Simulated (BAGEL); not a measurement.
# C3H3BF+ (SMILES Bc1c[c+]1F): HF/6-31G(d) (density fitting with qzvpp-jkfit, spherical functions)

Aim: the energy change on altering one bond length of C3H3BF+ at HF/6-31G* (density fitting with qzvpp-jkfit, spherical functions), from 2 runs. 

The calculation is run with BAGEL 1.2.2.

4 further runs of the same task are left out: 4 that didn't finish.

### 1 Starting point

C3H3BF+: 8 atoms, total charge +1, spin state singlet. As SMILES, `Bc1c[c+]1F`. The shape is that of a GFN2-xTB optimisation.

Bond lengths: B1–C2 1.482 Å, C2–C3 1.419 Å, C2–C4 1.416 Å, C3–C4 1.346 Å, C4–F5 1.262 Å, B1–H6 1.166 Å, B1–H7 1.166 Å, C3–H8 1.071 Å. Some angles: B1–C2–C3 153.2°, B1–C2–C4 150.1°, C3–C2–C4 56.7°, C2–C3–C4 61.5°, C2–C4–C3 61.7°, C2–C4–F5 146.0°, C3–C4–F5 152.3°, C2–B1–H6 120.0°, C2–B1–H7 120.3°, C2–C3–H8 146.4°.

### 2 The energy at HF/6-31G(d) (density fitting with qzvpp-jkfit, spherical functions)

job.json

```json
{ "bagel" : [

{
  "title" : "molecule",
  "basis" : "6-31gs.json",
  "df_basis" : "qzvpp-jkfit",
  "angstrom" : true,
  "geometry" : [
    { "atom" : "B", "xyz" : [       0.004250,       1.482660,       0.413830 ] },
    { "atom" : "C", "xyz" : [      -0.011210,       0.044930,       0.054350 ] },
    { "atom" : "C", "xyz" : [      -0.185550,      -1.331940,       0.348170 ] },
    { "atom" : "C", "xyz" : [       0.155610,      -0.981870,      -0.906170 ] },
    { "atom" : "F", "xyz" : [       0.437240,      -1.256610,      -2.105050 ] },
    { "atom" : "H", "xyz" : [       0.989310,       1.979300,       0.791070 ] },
    { "atom" : "H", "xyz" : [      -0.963150,       2.124930,       0.309800 ] },
    { "atom" : "H", "xyz" : [      -0.426500,      -2.061420,       1.093990 ] }
  ]
},

{ "title" : "hf", "charge" : 1 },

{ "title" : "print", "file" : "orbitals.molden", "orbitals" : true }

]}
```

The basis set 6-31G* is read from a file made from the Basis Set Exchange's data (not shown).

The run is started by

```bash
$ BAGEL_NUM_THREADS=1 BAGEL job.json > job.out
```

The log of the run:

```text
* using 1 threads per process

  ===============================================================
  ===============================================================

  *** Geometry ***

  { "atom" : "B", "xyz" : [      0.008031,      2.801821,      0.782025 ] },
  { "atom" : "C", "xyz" : [     -0.021184,      0.084905,      0.102707 ] },
  { "atom" : "C", "xyz" : [     -0.350639,     -2.517002,      0.657946 ] },
  { "atom" : "C", "xyz" : [      0.294060,     -1.855465,     -1.712413 ] },
  { "atom" : "F", "xyz" : [      0.826264,     -2.374649,     -3.977968 ] },
  { "atom" : "H", "xyz" : [      1.869525,      3.740335,      1.494906 ] },
  { "atom" : "H", "xyz" : [     -1.820090,      4.015536,      0.585437 ] },
  { "atom" : "H", "xyz" : [     -0.805968,     -3.895519,      2.067341 ] },

  Number of auxiliary basis functions:      431

  Since a DF basis is specified, we compute 2- and 3-index integrals:
    o Being stored without compression. Storage requirement is 0.020 GB

  Number of basis functions:       76
  Number of electrons      :       35

    * METHOD: MOLECULE                             0.27

  *** RHF ***

  === Nuclear Repulsion ===
   135.8441607919

      * DIIS with orbital gradients will be used.

  === RHF iteration (6-31gs.json) ===
      0       -238.96468749          0.01735150           0.06
      1       -239.06606233          0.00938938           0.06
      2       -239.09437055          0.00216990           0.07
      3       -239.09685195          0.00028351           0.05
      4       -239.09691218          0.00012856           0.06
      5       -239.09692069          0.00003688           0.06
      6       -239.09692192          0.00001152           0.07
      7       -239.09692202          0.00000384           0.06
      8       -239.09692203          0.00000111           0.05
      9       -239.09692204          0.00000039           0.06
     10       -239.09692204          0.00000019           0.06
     11       -239.09692204          0.00000006           0.07
     12       -239.09692204          0.00000003           0.05
     13       -239.09692204          0.00000001           0.05
    * SCF iteration converged.

    * Permanent dipole moment:
           (    0.298145,     0.059403,    -1.165868) a.u.

    * METHOD: HF                                   1.04

    * METHOD: PRINT                                0.01

  ===============================================================
```

It took 2 s on 1 thread of Intel Xeon Platinum 8488C (Sapphire Rapids), shared host; peak memory 0.093 GiB.

### 3 The distorted shape

hf.json

```json
{ "bagel": [

{
  "title": "molecule",
  "basis": "6-31gs.json",
  "df_basis": "qzvpp-jkfit",
  "angstrom": "true",
  "geometry": [
    { "atom": "B", "xyz": [       0.487976,       1.161508,       0.465848 ] },
    { "atom": "C", "xyz": [       0.472516,      -0.276222,       0.106368 ] },
    { "atom": "C", "xyz": [       0.298176,      -1.653092,       0.400188 ] },
    { "atom": "C", "xyz": [       0.639336,      -1.303022,      -0.854152 ] },
    { "atom": "F", "xyz": [       0.920966,      -1.577762,      -2.053032 ] },
    { "atom": "H", "xyz": [       1.473036,       1.658148,       0.843088 ] },
    { "atom": "H", "xyz": [      -0.963150,       2.124930,       0.309800 ] },
    { "atom": "H", "xyz": [       0.057226,      -2.382572,       1.146008 ] }
  ]
},

{ "title": "hf", "charge": 1 },

{ "title": "print", "file": "orbitals.molden", "orbitals": "true" }

]}
```

The basis set 6-31G* is read from a file made from the Basis Set Exchange's data (not shown).

The run is started by

```bash
$ BAGEL_NUM_THREADS=1 BAGEL hf.json > hf.out
```

The log of the run:

```text
* using 1 threads per process

  ===============================================================
  ===============================================================

  *** Geometry ***

  { "atom" : "B", "xyz" : [      0.922141,      2.194932,      0.880325 ] },
  { "atom" : "C", "xyz" : [      0.892926,     -0.521984,      0.201006 ] },
  { "atom" : "C", "xyz" : [      0.563471,     -3.123891,      0.756246 ] },
  { "atom" : "C", "xyz" : [      1.208170,     -2.462355,     -1.614113 ] },
  { "atom" : "F", "xyz" : [      1.740374,     -2.981538,     -3.879668 ] },
  { "atom" : "H", "xyz" : [      2.783635,      3.133446,      1.593205 ] },
  { "atom" : "H", "xyz" : [     -1.820090,      4.015536,      0.585437 ] },
  { "atom" : "H", "xyz" : [      0.108141,     -4.502409,      2.165641 ] },

  Number of auxiliary basis functions:      431

  Since a DF basis is specified, we compute 2- and 3-index integrals:
    o Being stored without compression. Storage requirement is 0.020 GB

  Number of basis functions:       76
  Number of electrons      :       35

    * METHOD: MOLECULE                             0.18

  *** RHF ***

  === Nuclear Repulsion ===
   134.4865750909

      * DIIS with orbital gradients will be used.

  === RHF iteration (6-31gs.json) ===
      0       -238.88884237          0.01712531           0.05
      1       -238.99184578          0.00928113           0.05
      2       -239.02000341          0.00222781           0.05
      3       -239.02271258          0.00029571           0.05
      4       -239.02278247          0.00012861           0.06
      5       -239.02279160          0.00004089           0.06
      6       -239.02279305          0.00001243           0.06
      7       -239.02279319          0.00000375           0.05
      8       -239.02279320          0.00000130           0.05
      9       -239.02279321          0.00000052           0.05
     10       -239.02279321          0.00000022           0.05
     11       -239.02279321          0.00000009           0.05
     12       -239.02279321          0.00000004           0.05
     13       -239.02279321          0.00000001           0.05
     14       -239.02279321          0.00000001           0.04
    * SCF iteration converged.

    * Permanent dipole moment:
           (    0.213978,     0.079270,    -1.181484) a.u.

    * METHOD: HF                                   0.91

    * METHOD: PRINT                                0.01

  ===============================================================
```

Wall time 1.6 s (1 thread of Intel Xeon Platinum 8488C (Sapphire Rapids), shared host); peak memory 0.091 GiB.

### 4 Outcome

At HF/6-31G* (density fitting with qzvpp-jkfit, spherical functions):

| quantity | value |
| --- | --- |
| first shape: total energy | -239.09692 Eh |
| first shape: HOMO energy | -18.71 eV |
| first shape: LUMO energy | -3.39 eV |
| first shape: HOMO–LUMO gap | 15.32 eV |
| distorted shape: total energy | -239.02279 Eh |
| distorted shape: HOMO energy | -16.50 eV |
| distorted shape: LUMO energy | -3.86 eV |
| distorted shape: HOMO–LUMO gap | 12.64 eV |
| energy change with the B1–H7 bond stretched from 1.166 to 1.749 Å | 2.017 eV |

In words: With the B1–H7 bond stretched from 1.166 to 1.749 Å the energy rises by 2.02 eV (195 kJ/mol). The first shape isn't relaxed at this level, so the change isn't measured from a minimum.
